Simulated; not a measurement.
# Ir2Ru: one candidate of a structure search, part 2 of 4

The task: take a trial cell of Ir2Ru to zero force and stress.

DFT PBE, scalar-relativistic, plane waves, PAW. The steps go on from the part before.

## (3) Rough relaxation on the coarse mesh

Contents of input.yaml:

```yaml
crystal:
  lattice:
    - [2.57449803, 0.0, 0.0]
    - [-1.28724901, 2.22958069, 0.0]
    - [0.0, 0.0, 14.56521705]
  atoms:
    - { symbol: Ru, position: [0.33333333, 0.66666667, 0.66666667] }
    - { symbol: Ru, position: [0.33333333, 0.66666667, 0.33333333] }
    - { symbol: Ir, position: [0.33333333, 0.66666667, 0.0] }
    - { symbol: Ir, position: [0.66666667, 0.33333333, 0.83333333] }
    - { symbol: Ir, position: [0.66666667, 0.33333333, 0.16666667] }
    - { symbol: Ir, position: [0.66666667, 0.33333333, 0.5] }
basis:
  ecutwfc: 420
kpoints:
  mp_grid: { grid: [6, 6, 2] }
hamiltonian:
  xc: pbe
scf:
  occupations: { method: gaussian, width: 0.1 }
  lower_state_search: "off"
output:
  forces: true
  stress: true
  eigenvalues: true
relax:
  adjacent_minimum: "off"
  f_tol: 0.04
  max_steps: 70
  cell: { stress_tol: 0.4 }
```

On the command line:

```sh
$ dft run input.yaml --threads 1 --pin off --max-ram 2560MiB --backend cpu --events-out ev --progress --plain --runs-dir out
```

What it wrote:

```text
Warning: RAYON_NUM_THREADS=1 ignored (pool sized by the plan → 1); use --threads N
Engine: dft, x86_64-unknown-linux-gnu
Pseudopotentials: kind: paw
Pseudopotential: Ru, paw, valence charge 16, recommended cutoff 420 eV (normal), Ru.paw
Pseudopotential: Ir, paw, valence charge 17, recommended cutoff 420 eV (normal), Ir.paw
Functional definition: PBE
  parameter kappa = 0.804
  parameter beta = 0.06672455060314922
  exchange = pbe_x(kappa = kappa, mu = beta*pi^2/3)
  correlation = pbe_c(beta = beta)
Crystal: 6 atoms, lattice volume = 83.605 Å³
Basis set: ecut = 420 eV, 1687 PW (Γ), exchange–correlation on 36×36×200 points (8 copies of the dense FFT grid, shifted against one another)
Bands: 60, of which v1, the nominal top of the filled ones, is band 50 counted from 1 (49 counted from 0)
Symmetry: 12 space group operations
Space group: P-6m2 (ITA 187), of the structure as read, at distance tolerance 4.4e-5 Å
k-points: 14 of 72 (time reversal used)
Non-local potential: Ru, projectors of the file, l = 0: 3, l = 1: 2, l = 2: 2, l = 3: 1
Non-local potential: Ir, projectors of the file, l = 0: 3, l = 1: 2, l = 2: 2, l = 3: 1
PAW form: soft (Blöchl's): semilocal exchange-correlation on the pseudo side does not see the compensation charge
PAW one-centre angular grid: Ru, 590 points (default); XC on 64 Gauss nodes
PAW one-centre angular grid: Ir, 590 points (default); XC on 64 Gauss nodes
Initial density: superposition of atomic densities (neutral atoms: chi_scale 0, normalization atom), corrected by the library's trained network
Initial wavefunctions: pseudopotential atomic-orbital guess
Functional: x = pbe(κ = 0.804, μ = 0.2195149727645171), c = pbe(β = 0.06672455060314922)
SCF iter   1: F=—  HF=-59496.224872 eV  |F-HF|=—  |Δ(HF+E_count)|=         —  Δρ=2.43e-2  dr2=4.33e0  ethr=1.77e-3  ⟨swp⟩=5.2  Hψ=2646  notcnv=0  defer=5
preconditioner: auto → Kerker (q_TF=auto, 2.811 Å⁻¹)  [metal: Δε(μ)=0.012 eV  Ē_g=6.249 eV  σ=0.100 eV  W_gap=0.07  n_scr=12 (ndim 8)  ℏωp=29.3 eV  f_vac=0.000  D(μ)=7.72/eV (n_scr^D=96)]
SCF iter   2: F=—  HF=-59496.168299 eV  |F-HF|=—  |Δ(HF+E_count)|=   5.66e-2  Δρ=1.19e-2  dr2=1.51e0  ethr=1.77e-3  ⟨swp⟩=1.0  Hψ=966  notcnv=0  defer=5
SCF iter   3: F=—  HF=-59496.141869 eV  |F-HF|=—  |Δ(HF+E_count)|=   2.64e-2  Δρ=2.18e-3  dr2=4.53e-2  ethr=1.51e-3  ⟨swp⟩=1.0  Hψ=800  notcnv=0  defer=5
SCF iter   4: F=—  HF=-59496.139631 eV  |F-HF|=—  |Δ(HF+E_count)|=   2.24e-3  Δρ=6.49e-4  dr2=6.50e-3  ethr=4.53e-5  ⟨swp⟩=1.0  Hψ=814  notcnv=0  defer=6
SCF iter   5: F=—  HF=-59496.139431 eV  |F-HF|=—  |Δ(HF+E_count)|=   2.00e-4  Δρ=1.96e-4  dr2=5.09e-5  ethr=6.50e-6  ⟨swp⟩=1.0  Hψ=801  notcnv=0  defer=6
SCF iter   6: F=—  HF=-59496.139434 eV  |F-HF|=—  |Δ(HF+E_count)|=   2.19e-6  Δρ=4.34e-5  dr2=2.29e-6  ethr=5.09e-8  ⟨swp⟩=2.0  Hψ=1184  notcnv=0  defer=8
SCF iter   7: F=—  HF=-59496.139433 eV  |F-HF|=—  |Δ(HF+E_count)|=   1.33e-7  Δρ=8.84e-6  dr2=2.36e-7  ethr=2.29e-9  ⟨swp⟩=1.9  Hψ=1195  notcnv=0  defer=8
SCF iter   8: F=-59496.139433 eV  HF=-59496.139433 eV  |F-HF|=6.24e-8  |Δ(HF+E_count)|=   1.30e-8  Δρ=2.81e-6  dr2=6.46e-8  ethr=1.00e-10  ⟨swp⟩=8.0  Hψ=2797  notcnv=0
SCF 1 converged in 8 iterations: F = -59496.139433 eV  dr2 = 6.46e-8
relax step   1: F+E_penalty+E_count = -59496.13943342 eV  Δ(F+E_penalty+E_count) = +0.000e0 eV  max|allowed force component| = 5.026e-1 eV/Å  Δτ_max = 0.0000 Å  P = +21.679 GPa  Ω = 83.605 Å³  (8 SCF iters, dr2 threshold 1.00e-7 eV, accepted)
Crystal: 6 atoms, lattice volume = 88.053 Å³
Basis set: ecut = 420 eV, 1733 PW (Γ), exchange–correlation on 36×36×200 points (8 copies of the dense FFT grid, shifted against one another)
Initial density: handed on by an earlier stage of this run
Initial wavefunctions: those handed on with the density
iter 1 solved again at ethr=2.38e-3 eV; its pass at ethr=3.10e-3 eV (dr2=2.38e0 eV) is discarded
SCF iter   1: F=—  HF=-59497.907068 eV  |F-HF|=—  |Δ(HF+E_count)|=         —  Δρ=2.51e-2  dr2=2.37e0  ethr=2.38e-3  ⟨swp⟩=1.1  Hψ=3828  notcnv=0
preconditioner: auto → Kerker (q_TF=auto, 2.787 Å⁻¹)  [metal: Δε(μ)=0.042 eV  Ē_g=5.791 eV  σ=0.100 eV  W_gap=0.23  n_scr=30 (ndim 8)  ℏωp=28.5 eV  f_vac=0.000  D(μ)=8.15/eV (n_scr^D=96)]
SCF iter   2: F=—  HF=-59497.853618 eV  |F-HF|=—  |Δ(HF+E_count)|=   5.35e-2  Δρ=1.02e-2  dr2=5.46e-1  ethr=2.37e-3  ⟨swp⟩=1.0  Hψ=840  notcnv=0
SCF iter   3: F=—  HF=-59497.839762 eV  |F-HF|=—  |Δ(HF+E_count)|=   1.39e-2  Δρ=2.15e-3  dr2=2.86e-2  ethr=5.46e-4  ⟨swp⟩=1.0  Hψ=840  notcnv=0
SCF iter   4: F=—  HF=-59497.838159 eV  |F-HF|=—  |Δ(HF+E_count)|=   1.60e-3  Δρ=4.70e-4  dr2=1.78e-3  ethr=2.86e-5  ⟨swp⟩=1.0  Hψ=840  notcnv=0
SCF iter   5: F=—  HF=-59497.838085 eV  |F-HF|=—  |Δ(HF+E_count)|=   7.38e-5  Δρ=1.36e-4  dr2=2.49e-5  ethr=1.78e-6  ⟨swp⟩=1.4  Hψ=851  notcnv=0
SCF iter   6: F=—  HF=-59497.838052 eV  |F-HF|=—  |Δ(HF+E_count)|=   3.37e-5  Δρ=4.42e-5  dr2=1.57e-5  ethr=2.49e-8  ⟨swp⟩=2.1  Hψ=1352  notcnv=0
SCF iter   7: F=-59497.838051 eV  HF=-59497.838051 eV  |F-HF|=2.11e-7  |Δ(HF+E_count)|=   3.10e-7  Δρ=1.10e-5  dr2=2.67e-7  ethr=6.00e-10  ⟨swp⟩=3.6  Hψ=2860  notcnv=0
SCF 2 converged in 7 iterations: F = -59497.838051 eV  dr2 = 2.67e-7
relax step   2: F+E_penalty+E_count = -59497.83805101 eV  Δ(F+E_penalty+E_count) = -1.699e0 eV  max|allowed force component| = 2.071e-1 eV/Å  Δτ_max = 0.0338 Å  P = -5.715 GPa  Ω = 88.053 Å³  energy of the carried Pulay correction = -2.503e-3 eV  (7 SCF iters, dr2 threshold 6.00e-7 eV, accepted)
Crystal: 6 atoms, lattice volume = 84.709 Å³
Basis set: ecut = 420 eV, 1671 PW (Γ), exchange–correlation on 36×36×200 points (8 copies of the dense FFT grid, shifted against one another)
iter 1 solved again at ethr=4.28e-4 eV; its pass at ethr=3.10e-3 eV (dr2=4.28e-1 eV) is discarded
SCF iter   1: F=—  HF=-59498.362948 eV  |F-HF|=—  |Δ(HF+E_count)|=         —  Δρ=1.30e-2  dr2=4.28e-1  ethr=4.28e-4  ⟨swp⟩=1.1  Hψ=3683  notcnv=0
preconditioner: auto → Kerker (q_TF=auto, 2.805 Å⁻¹)  [metal: Δε(μ)=0.021 eV  Ē_g=6.105 eV  σ=0.100 eV  W_gap=0.12  n_scr=28 (ndim 8)  ℏωp=29.1 eV  f_vac=0.000  D(μ)=7.24/eV (n_scr^D=94)]
SCF iter   2: F=—  HF=-59498.348999 eV  |F-HF|=—  |Δ(HF+E_count)|=   1.39e-2  Δρ=5.81e-3  dr2=7.95e-2  ethr=4.28e-4  ⟨swp⟩=1.0  Hψ=840  notcnv=0
SCF iter   3: F=—  HF=-59498.345641 eV  |F-HF|=—  |Δ(HF+E_count)|=   3.36e-3  Δρ=1.11e-3  dr2=8.37e-4  ethr=7.95e-5  ⟨swp⟩=1.0  Hψ=840  notcnv=0
SCF iter   4: F=—  HF=-59498.345497 eV  |F-HF|=—  |Δ(HF+E_count)|=   1.43e-4  Δρ=2.67e-4  dr2=1.13e-4  ethr=8.37e-7  ⟨swp⟩=2.1  Hψ=1402  notcnv=0
SCF iter   5: F=—  HF=-59498.345466 eV  |F-HF|=—  |Δ(HF+E_count)|=   3.15e-5  Δρ=1.13e-4  dr2=1.04e-5  ethr=1.13e-7  ⟨swp⟩=1.0  Hψ=840  notcnv=0
SCF iter   6: F=-59498.345464 eV  HF=-59498.345465 eV  |F-HF|=3.41e-7  |Δ(HF+E_count)|=   1.09e-6  Δρ=1.82e-5  dr2=4.81e-7  ethr=6.00e-10  ⟨swp⟩=3.3  Hψ=3131  notcnv=0
SCF 3 converged in 6 iterations: F = -59498.345464 eV  dr2 = 4.81e-7
relax step   3: F+E_penalty+E_count = -59498.34546429 eV  Δ(F+E_penalty+E_count) = -5.074e-1 eV  max|allowed force component| = 2.914e-1 eV/Å  Δτ_max = 0.0437 Å  P = +4.926 GPa  Ω = 84.709 Å³  energy of the carried Pulay correction = -6.334e-4 eV  (6 SCF iters, dr2 threshold 6.00e-7 eV, accepted)
Crystal: 6 atoms, lattice volume = 85.248 Å³
Basis set: ecut = 420 eV, 1681 PW (Γ), exchange–correlation on 36×36×200 points (8 copies of the dense FFT grid, shifted against one another)
iter 1 solved again at ethr=3.27e-5 eV; its pass at ethr=3.10e-3 eV (dr2=3.27e-2 eV) is discarded
SCF iter   1: F=—  HF=-59498.434060 eV  |F-HF|=—  |Δ(HF+E_count)|=         —  Δρ=4.26e-3  dr2=3.27e-2  ethr=3.27e-5  ⟨swp⟩=1.5  Hψ=3486  notcnv=0
preconditioner: auto → Kerker (q_TF=auto, 2.802 Å⁻¹)  [metal: Δε(μ)=0.044 eV  Ē_g=6.042 eV  σ=0.100 eV  W_gap=0.24  n_scr=28 (ndim 8)  ℏωp=29.0 eV  f_vac=0.000  D(μ)=7.79/eV (n_scr^D=94)]
SCF iter   2: F=—  HF=-59498.432797 eV  |F-HF|=—  |Δ(HF+E_count)|=   1.26e-3  Δρ=2.14e-3  dr2=1.28e-2  ethr=3.27e-5  ⟨swp⟩=1.0  Hψ=840  notcnv=0
SCF iter   3: F=—  HF=-59498.432237 eV  |F-HF|=—  |Δ(HF+E_count)|=   5.60e-4  Δρ=2.92e-4  dr2=4.53e-4  ethr=1.28e-5  ⟨swp⟩=1.0  Hψ=840  notcnv=0
SCF iter   4: F=—  HF=-59498.432190 eV  |F-HF|=—  |Δ(HF+E_count)|=   4.70e-5  Δρ=7.35e-5  dr2=2.23e-5  ethr=4.53e-7  ⟨swp⟩=1.3  Hψ=846  notcnv=0
SCF iter   5: F=—  HF=-59498.432190 eV  |F-HF|=—  |Δ(HF+E_count)|=   6.32e-7  Δρ=2.77e-5  dr2=2.90e-6  ethr=2.23e-8  ⟨swp⟩=1.9  Hψ=1226  notcnv=0
SCF iter   6: F=-59498.432189 eV  HF=-59498.432189 eV  |F-HF|=6.95e-8  |Δ(HF+E_count)|=   7.09e-8  Δρ=9.03e-6  dr2=1.01e-7  ethr=6.00e-10  ⟨swp⟩=4.1  Hψ=2456  notcnv=0
SCF 4 converged in 6 iterations: F = -59498.432189 eV  dr2 = 1.01e-7
relax step   4: F+E_penalty+E_count = -59498.43218941 eV  Δ(F+E_penalty+E_count) = -8.673e-2 eV  max|allowed force component| = 9.429e-2 eV/Å  Δτ_max = 0.0114 Å  P = +2.585 GPa  Ω = 85.248 Å³  energy of the carried Pulay correction = -9.398e-4 eV  (6 SCF iters, dr2 threshold 6.00e-7 eV, accepted)
Crystal: 6 atoms, lattice volume = 85.948 Å³
iter 1 solved again at ethr=1.03e-6 eV; its pass at ethr=3.10e-3 eV (dr2=1.03e-3 eV) is discarded
SCF iter   1: F=—  HF=-59498.438521 eV  |F-HF|=—  |Δ(HF+E_count)|=         —  Δρ=1.13e-3  dr2=1.14e-3  ethr=1.03e-6  ⟨swp⟩=2.1  Hψ=3285  notcnv=0
preconditioner: auto → Kerker (q_TF=auto, 2.798 Å⁻¹)  [metal: Δε(μ)=0.041 eV  Ē_g=5.977 eV  σ=0.100 eV  W_gap=0.23  n_scr=28 (ndim 8)  ℏωp=28.9 eV  f_vac=0.000  D(μ)=8.08/eV (n_scr^D=94)]
SCF iter   2: F=—  HF=-59498.438424 eV  |F-HF|=—  |Δ(HF+E_count)|=   9.75e-5  Δρ=6.37e-4  dr2=2.86e-4  ethr=1.03e-6  ⟨swp⟩=1.0  Hψ=840  notcnv=0
SCF iter   3: F=—  HF=-59498.438368 eV  |F-HF|=—  |Δ(HF+E_count)|=   5.53e-5  Δρ=1.00e-4  dr2=9.13e-6  ethr=2.86e-7  ⟨swp⟩=2.0  Hψ=1082  notcnv=0
SCF iter   4: F=—  HF=-59498.438367 eV  |F-HF|=—  |Δ(HF+E_count)|=   1.54e-6  Δρ=1.80e-5  dr2=1.23e-6  ethr=9.13e-9  ⟨swp⟩=2.0  Hψ=1147  notcnv=0
iter 5 did not close the SCF: its close was put off for the readings that it lacked (scf_convergence_deferred on its scf_iter line)
SCF iter   5: F=-59498.438367 eV  HF=-59498.438367 eV  |F-HF|=6.70e-8  |Δ(HF+E_count)|=   5.82e-8  Δρ=5.37e-6  dr2=7.63e-8  ethr=1.23e-9  ⟨swp⟩=1.0  Hψ=840  notcnv=0
SCF iter   6: F=-59498.438367 eV  HF=-59498.438367 eV  |F-HF|=8.83e-9  |Δ(HF+E_count)|=   8.51e-9  Δρ=1.75e-6  dr2=9.73e-9  ethr=7.63e-11  ⟨swp⟩=2.0  Hψ=2378  notcnv=0
SCF 5 converged in 6 iterations: F = -59498.438367 eV  dr2 = 9.73e-9
relax step   5: F+E_penalty+E_count = -59498.43836684 eV  Δ(F+E_penalty+E_count) = -6.177e-3 eV  max|allowed force component| = 3.383e-2 eV/Å  Δτ_max = 0.0121 Å  P = -0.208 GPa  Ω = 85.948 Å³  energy of the carried Pulay correction = -1.335e-3 eV  (6 SCF iters, dr2 threshold 6.00e-7 eV, accepted)
Basis set: ecut = 420 eV, 1681 PW (Γ), exchange–correlation on 40×40×180 points (8 copies of the dense FFT grid, shifted against one another)
Initial wavefunctions: pseudopotential atomic-orbital guess (no wavefunctions were taken with the density)
iter 1 solved again at ethr=7.80e-8 eV; its pass at ethr=3.10e-3 eV (dr2=7.80e-5 eV) is discarded
SCF iter   1: F=—  HF=-59498.440812 eV  |F-HF|=—  |Δ(HF+E_count)|=         —  Δρ=7.78e-4  dr2=2.75e-5  ethr=7.80e-8  ⟨swp⟩=3.0  Hψ=4886  notcnv=0
preconditioner: auto → Kerker (q_TF=auto, 2.798 Å⁻¹)  [metal: Δε(μ)=0.042 eV  Ē_g=5.978 eV  σ=0.100 eV  W_gap=0.23  n_scr=28 (ndim 8)  ℏωp=28.9 eV  f_vac=0.000  D(μ)=8.06/eV (n_scr^D=94)]
SCF iter   2: F=—  HF=-59498.441271 eV  |F-HF|=—  |Δ(HF+E_count)|=   4.59e-4  Δρ=3.97e-4  dr2=6.61e-6  ethr=2.75e-8  ⟨swp⟩=1.1  Hψ=842  notcnv=0
SCF iter   3: F=—  HF=-59498.441433 eV  |F-HF|=—  |Δ(HF+E_count)|=   1.61e-4  Δρ=2.43e-5  dr2=1.10e-7  ethr=6.61e-9  ⟨swp⟩=2.7  Hψ=1531  notcnv=0
iter 4 did not close the SCF: its close was put off for the readings that it lacked (scf_convergence_deferred on its scf_iter line)
SCF iter   4: F=-59498.441433 eV  HF=-59498.441433 eV  |F-HF|=1.64e-9  |Δ(HF+E_count)|=   3.22e-7  Δρ=1.84e-6  dr2=3.44e-9  ethr=1.10e-10  ⟨swp⟩=2.3  Hψ=1277  notcnv=0
iter 5 did not close the SCF: its close was put off for the readings that it lacked (scf_convergence_deferred on its scf_iter line)
SCF iter   5: F=-59498.441433 eV  HF=-59498.441433 eV  |F-HF|=2.84e-10  |Δ(HF+E_count)|=   1.09e-9  Δρ=3.18e-7  dr2=3.52e-10  ethr=3.44e-12  ⟨swp⟩=1.7  Hψ=860  notcnv=0
SCF iter   6: F=-59498.441433 eV  HF=-59498.441433 eV  |F-HF|=2.91e-11  |Δ(HF+E_count)|=  1.46e-11  Δρ=6.40e-8  dr2=3.96e-11  ethr=1.00e-12  ⟨swp⟩=2.1  Hψ=2378  notcnv=0
SCF 6 converged in 6 iterations: F = -59498.441433 eV  dr2 = 3.96e-11
relax step   6: F+E_penalty+E_count = -59498.44143304 eV  Δ(F+E_penalty+E_count) = -3.066e-3 eV  max|allowed force component| = 3.381e-2 eV/Å  Δτ_max = 0.0000 Å  P = -0.058 GPa  Ω = 85.948 Å³  stress off target by 3.46e-1 GPa  SCF on the basis re-selected at this cell (its energy is not comparable with the rows above)  (6 SCF iters)
basis re-selected at this cell: Δ(F+E_penalty+E_count) = -3.066e-3 eV, ΔP = +0.150 GPa vs the last step (what re-selecting the basis moved, of the pressure what is left beyond the Pulay correction that the steps carried, after the strain that the cell walked since its last selection, with what the two solves' SCF thresholds leave and, on support functions, any second-order correction that the steps lacked; it is no measure of the basis error at this ecutwfc). The dense FFT grid was sized anew with the basis: this SCF ran on 20×20×90 points, the steps before it on 18×18×100, so part of this shift can come from that change (see relax.cell in the input reference). This SCF's stress stands 3.46e-1 GPa from its target on what of the cell is left free (relax.cell.stress_tol is 4.00e-1 GPa) and its largest allowed force component is 3.38e-2 eV/Å (relax.f_tol is 4.00e-2 eV/Å): within both
SCF converged after 6 iterations
Free energy (F): -59498.441433 eV
Harris-Foulkes:  -59498.441433 eV  (|F-HF|=2.91e-11)
Internal energy: -59498.401157 eV  (E = F + TS)
E sigma→0 (E₀):  -59498.421295 eV
Entropy (-TS):   -0.040276 eV (-6.713 meV/atom)
Fermi energy:    24.315900 eV
--- Per-component energies (eV) ---
  E_band       = -505.373837
  E_kinetic    = 3516.346194
  E_local      = -6955.366371  (includes V_loc(G=0)·N_el)
  E_nonlocal   = 976.845236
  E_hartree    = 2502.237628
  E_xc         = -1451.853863
  E_vxc        = -1677.361005  (∫ρ·V_xc dr)
  E_paw        = -43814.780274  (= ΣΔE_a)
  E_vpaw       = -1370.313057  (= ΣTr[D̂ρ^β])
  E_aug_tail   = -0.000080  (compensation charges beyond the density's cutoff)
  E_ewald      = -14271.829628
  E_smearing   = -0.040276  (= −TS)
  E_closure    = -0.000000  (closes the sum)
  Σ components = -59498.441433   (vs F -59498.441433, Δ=0.00e0)
--- Forces (eV/Å), atoms counted from 1 ---
  atom   1  Ru     0.00000000    -0.00000000    -0.01275557
  atom   2  Ru     0.00000000    -0.00000000     0.01275557
  atom   3  Ir     0.00000000    -0.00000000    -0.00000000
  atom   4  Ir    -0.00000000     0.00000000    -0.03380701
  atom   5  Ir    -0.00000000     0.00000000     0.03380701
  atom   6  Ir     0.00000000     0.00000000     0.00000000
  max |Σ_I F_I| component: 1.11e-16 eV/Å
--- Stress (GPa, compression-positive) ---
        0.085807       0.000000       0.000000
        0.000000       0.085807       0.000000
        0.000000       0.000000      -0.345503
  P = ⅓ Tr σ = -0.0580 GPa (-0.580 kbar)
--- Band table (eV; the first three rows and the last of 14) ---
  k-point 0: bands = ["-68.4395", "-68.4376", "-68.4240", "-68.2000", "-48.8941", "-48.8937", "-25.5673", "-25.4004", "-25.3931", "-25.0303", "-25.0303", "-25.0244", "-25.0244", "-25.0170", "-25.0003", "-25.0003", "-24.7733", "-24.7733", "-18.9710", "-18.9466", "-18.5084", "-18.5084", "-18.5078", "-18.5078", "14.0480", "15.2418", "15.4162", "16.6260", "17.5883", "17.8522", "20.4675", "20.6045", "20.6045", "20.6387", "20.6387", "20.8350", "20.9076", "20.9076", "21.1016", "21.1016", "21.3034", "21.3883", "21.3883", "21.7412", "21.7459", "21.9152", "21.9152", "22.1624", "22.1624", "23.4225", "23.4225", "23.4539", "23.4539", "24.4977", "24.6799", "24.6799", "24.8386", "24.8386", "24.9549", "24.9549"]
  k-point 1: bands = ["-68.4395", "-68.4376", "-68.4240", "-68.2000", "-48.8941", "-48.8937", "-25.5669", "-25.4076", "-25.3861", "-25.0303", "-25.0303", "-25.0244", "-25.0244", "-25.0171", "-25.0003", "-25.0003", "-24.7733", "-24.7733", "-18.9710", "-18.9466", "-18.5084", "-18.5084", "-18.5078", "-18.5078", "14.1334", "14.8058", "15.8909", "16.5519", "17.5816", "17.8484", "20.4286", "20.5752", "20.6215", "20.6215", "20.7035", "20.7035", "20.8115", "20.8115", "21.0109", "21.0109", "21.2493", "21.3102", "21.5686", "21.5686", "21.7515", "21.7515", "22.6069", "22.6069", "22.6391", "22.6391", "23.3012", "23.5846", "24.1781", "24.1781", "24.2943", "24.2943", "24.8944", "24.8944", "24.9874", "24.9874"]
  k-point 2: bands = ["-68.4304", "-68.4289", "-68.4153", "-68.1918", "-48.8736", "-48.8733", "-25.5260", "-25.3864", "-25.3822", "-25.1756", "-25.1585", "-25.1299", "-25.0638", "-25.0557", "-25.0316", "-25.0019", "-24.8914", "-24.8021", "-18.9479", "-18.9311", "-18.6623", "-18.6608", "-18.5451", "-18.5443", "15.0248", "16.1428", "16.3036", "17.4937", "18.2502", "18.5328", "19.7204", "19.7419", "20.0088", "20.1413", "20.2793", "20.4573", "20.6695", "20.9222", "21.2017", "21.2279", "21.3309", "21.6364", "21.7041", "21.7104", "21.7893", "21.8486", "21.9062", "22.2441", "22.4525", "22.5922", "23.3409", "23.3783", "23.6164", "23.7117", "24.7604", "24.8987", "25.2499", "25.9650", "25.9777", "28.6682"]
  k-point 13: bands = ["-68.3986", "-68.3986", "-68.3850", "-68.1630", "-48.8012", "-48.8011", "-25.4497", "-25.4002", "-25.3966", "-25.3831", "-25.3779", "-25.3604", "-25.3540", "-25.3174", "-25.3121", "-25.1096", "-25.0512", "-25.0495", "-18.9341", "-18.9314", "-18.9285", "-18.9253", "-18.8765", "-18.8681", "18.1727", "18.3373", "18.5448", "18.6502", "18.9458", "18.9542", "19.0431", "19.1142", "19.4078", "19.4698", "19.7401", "19.8673", "20.3938", "20.5288", "20.5374", "20.9300", "20.9433", "21.2995", "22.2251", "22.3980", "22.7105", "22.7587", "24.4164", "24.6505", "24.6711", "24.7353", "24.7809", "24.8568", "24.9453", "25.0321", "29.0998", "29.1551", "29.5126", "30.7716", "31.1519", "31.2273"]
--- Relaxed structure (5 steps of the walk, 5 accepted, 1 SCFs on fresh bases) ---
  F+E_penalty+E_count = -59498.44143304 eV   max|allowed force component| = 3.381e-2 eV/Å   (the final SCF, on the basis selected at the relaxed cell)
  cell:  # Å, volume = 85.9480 Å³
    - [2.7605042705744403, -3.0953177735035924e-9, 1.600569511855886e-18]
    - [-1.3802521326065964, 2.390666827120556, -8.002847543736891e-19]
    - [9.055218572072673e-18, 1.710731842178993e-33, 13.023514176513455]
  atoms:
    - { symbol: Ru, position: [0.33333333333333337, 0.6666666666666667, 0.665689670448182] }
    - { symbol: Ru, position: [0.33333333333333337, 0.6666666666666667, 0.33431032955181833] }
    - { symbol: Ir, position: [0.33333333333333337, 0.6666666666666667, -1.5880056072598942e-19] }
    - { symbol: Ir, position: [0.6666666666666666, 0.33333333333333337, 0.829625752390106] }
    - { symbol: Ir, position: [0.6666666666666666, 0.33333333333333337, 0.17037424760989392] }
    - { symbol: Ir, position: [0.6666666666666666, 0.33333333333333337, 0.5000000000000001] }
```

Run time: 66 s. Hardware: 1 thread of Intel Xeon at 2.50GHz (Skylake/Cascade Lake), shared host; peak memory 0.39 GiB.

Step by step:

```csv
step,energy from step 1 (eV/cell),largest force component (eV/Å),pressure (GPa),volume (Å³)
1,0.0000,0.5026,21.68,83.61
2,-1.6986,0.2071,-5.72,88.05
3,-2.2060,0.2914,4.93,84.71
4,-2.2928,0.0943,2.58,85.25
5,-2.2989,0.0338,-0.21,85.95
6,-2.3020,0.0338,-0.06,85.95
```

Step 1 is the start. Step 6 repeats the geometry before it on a plane-wave basis chosen anew for that cell, so its energy need not be comparable with the rows above.

|  | before | after | change |
| --- | --- | --- | --- |
| a (Å) | 2.574 | 2.761 | +7.2 % |
| b (Å) | 2.574 | 2.761 | +7.2 % |
| c (Å) | 14.565 | 13.024 | -10.6 % |
| volume (Å³/atom) | 13.93 | 14.32 | +2.8 % |
| shortest distance (Å) | 2.574 | 2.664 | +3.5 % |
| space group (0.01 Å) | P-6m2 | P-6m2 | same |

The run keeps the 12 symmetry operations of the start, so it could not have lowered the symmetry.

(Continued in part 3 of 4.)
